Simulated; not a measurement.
A first try at a single point from an input written key by key of CH₅GeO, SMILES [CH3][GeH2][O], using the program through its Python package.

Run as a notebook:

**Cell 1**
```python
import dft as az
import numpy as np
import pandas as pd

deck = {
    "crystal": {
        "periodic": [False, False, False],
        "atoms": [
            {"symbol": "C", "position_ang": [-0.5584, 0.7284, -0.3221]},
            {"symbol": "Ge", "position_ang": [0.5022, -0.7168, 0.24]},
            {"symbol": "O", "position_ang": [1.1607, -0.3539, 1.839]},
            {"symbol": "H", "position_ang": [0.0825, 1.7054, -0.3942]},
            {"symbol": "H", "position_ang": [-1.428, 0.9148, 0.3771]},
            {"symbol": "H", "position_ang": [-1.0332, 0.5666, -1.3349]},
            {"symbol": "H", "position_ang": [1.6825, -0.9182, -0.7739]},
            {"symbol": "H", "position_ang": [-0.3163, -1.9834, 0.3132]},
        ],
    },
    "magnetization": {"spin_polarized": True, "initial_magnetization": 1},
    "basis": {"gaussian": {"orbitals": "def2-SVP"}},
    "hamiltonian": {"xc": "pbe0"},
    "output": {"forces": True},
}
session = az.Session.from_dict(deck)
rep = session.plan(threads=1).execute().report()

print("reference energy %16.6f eV" % rep["reference_energy_ev"])
print("total energy     %16.6f eV" % rep["free_energy_ev"])
print("occupied orbitals outside the frozen core (up, down):", rep["n_occupied"], " frozen:", rep["n_frozen"], " virtual:", rep["n_virtual"])
symbols = ["C", "Ge", "O", "H", "H", "H", "H", "H"]
field = rep["mean_field"]
print("<S^2> =", round(abs(field["state"]["spin_squared"]), 4), " all-electron relativity setting:", field["relativity"])
print("passes:", field["passes"])
if "symmetry" in field:
    print("occupied orbitals by irrep:", field["symmetry"]["occupied"])
```
Output:
```text
Traceback (most recent call last):
  File "<cell 1>", line 25, in <module>
    rep = session.plan(threads=1).execute().report()
TypeError: 'dict' object is not callable
```

Why does it end like this?

The fault: report is a dict, not a method. The change:

```diff
--- before
+++ after
@@
 session = az.Session.from_dict(deck)
-rep = session.plan(threads=1).execute().report()
+rep = session.plan(threads=1).execute().report
```

Run as a notebook:

In [1]:
```python
import dft as az
import numpy as np
import pandas as pd

deck = {
    "crystal": {
        "periodic": [False, False, False],
        "atoms": [
            {"symbol": "C", "position_ang": [-0.5584, 0.7284, -0.3221]},
            {"symbol": "Ge", "position_ang": [0.5022, -0.7168, 0.24]},
            {"symbol": "O", "position_ang": [1.1607, -0.3539, 1.839]},
            {"symbol": "H", "position_ang": [0.0825, 1.7054, -0.3942]},
            {"symbol": "H", "position_ang": [-1.428, 0.9148, 0.3771]},
            {"symbol": "H", "position_ang": [-1.0332, 0.5666, -1.3349]},
            {"symbol": "H", "position_ang": [1.6825, -0.9182, -0.7739]},
            {"symbol": "H", "position_ang": [-0.3163, -1.9834, 0.3132]},
        ],
    },
    "magnetization": {"spin_polarized": True, "initial_magnetization": 1},
    "basis": {"gaussian": {"orbitals": "def2-SVP"}},
    "hamiltonian": {"xc": "pbe0"},
    "output": {"forces": True},
}
session = az.Session.from_dict(deck)
rep = session.plan(threads=1).execute().report

print("reference energy %16.6f eV" % rep["reference_energy_ev"])
print("total energy     %16.6f eV" % rep["free_energy_ev"])
print("occupied orbitals outside the frozen core (up, down):", rep["n_occupied"], " frozen:", rep["n_frozen"], " virtual:", rep["n_virtual"])
symbols = ["C", "Ge", "O", "H", "H", "H", "H", "H"]
field = rep["mean_field"]
print("<S^2> =", round(abs(field["state"]["spin_squared"]), 4), " all-electron relativity setting:", field["relativity"])
print("passes:", field["passes"])
if "symmetry" in field:
    print("occupied orbitals by irrep:", field["symmetry"]["occupied"])
```
```text
reference energy    -59661.553788 eV
total energy        -59661.553788 eV
occupied orbitals outside the frozen core (up, down): [26, 25]  frozen: 0  virtual: [59, 60]
<S^2> = 0.7535  all-electron relativity setting: none
passes: {'evaluations': 48, 'products': 208}
occupied orbitals by irrep: [{'A': 26}, {'A': 25}]
```

In [2]:
```python
print("forces (eV/A)")
for symbol, f in zip(symbols, rep["forces_ev_ang"]):
    print(f"  {symbol:2s} {f[0]:9.4f} {f[1]:9.4f} {f[2]:9.4f}")
charges = rep["charge_distribution"]
table = pd.DataFrame({"atom": symbols, "mulliken": charges["mulliken_charges_e"], "lowdin": charges["lowdin_charges_e"]})
print(table.round(3).to_string())
print("dipole (e A):", np.round(charges["dipole_moment_e_ang"], 4) + 0.0)
```
```text
forces (eV/A)
  C    -1.0000    2.9418   -0.5756
  Ge    0.9390   -0.9887   -1.0522
  O     0.2527    0.3033    0.7315
  H    -1.1409   -1.6096    0.1697
  H     0.8625   -0.0807   -0.4532
  H     0.6144   -0.0757    0.7533
  H    -0.2118    0.0465    0.3212
  H    -0.3159   -0.5369    0.1053
  atom  mulliken  lowdin
0    C    -0.347  -0.094
1   Ge     0.564   0.042
2    O    -0.336   0.032
3    H     0.104   0.056
4    H     0.097   0.040
5    H     0.094   0.043
6    H    -0.087  -0.056
7    H    -0.089  -0.063
dipole (e A): [-0.2815  0.0951 -0.3863]
```

Caveats:
- Total energies depend on the basis set; only differences at equal settings carry meaning.
- The geometry is a force-field or estimated start, not a minimum of this method, and the basis set is short of its limit.
- The run takes the species as open-shell (spin multiplicity 2), which needn't be its ground state.
- The Löwdin charges here are taken after orthogonalising the functions within each atom; they differ from plain Löwdin charges, and their signs can be unphysical.
- Hardware and time: 21 s on 1 thread of Arm Neoverse V2 (shared host), peak memory 0.36 GiB.
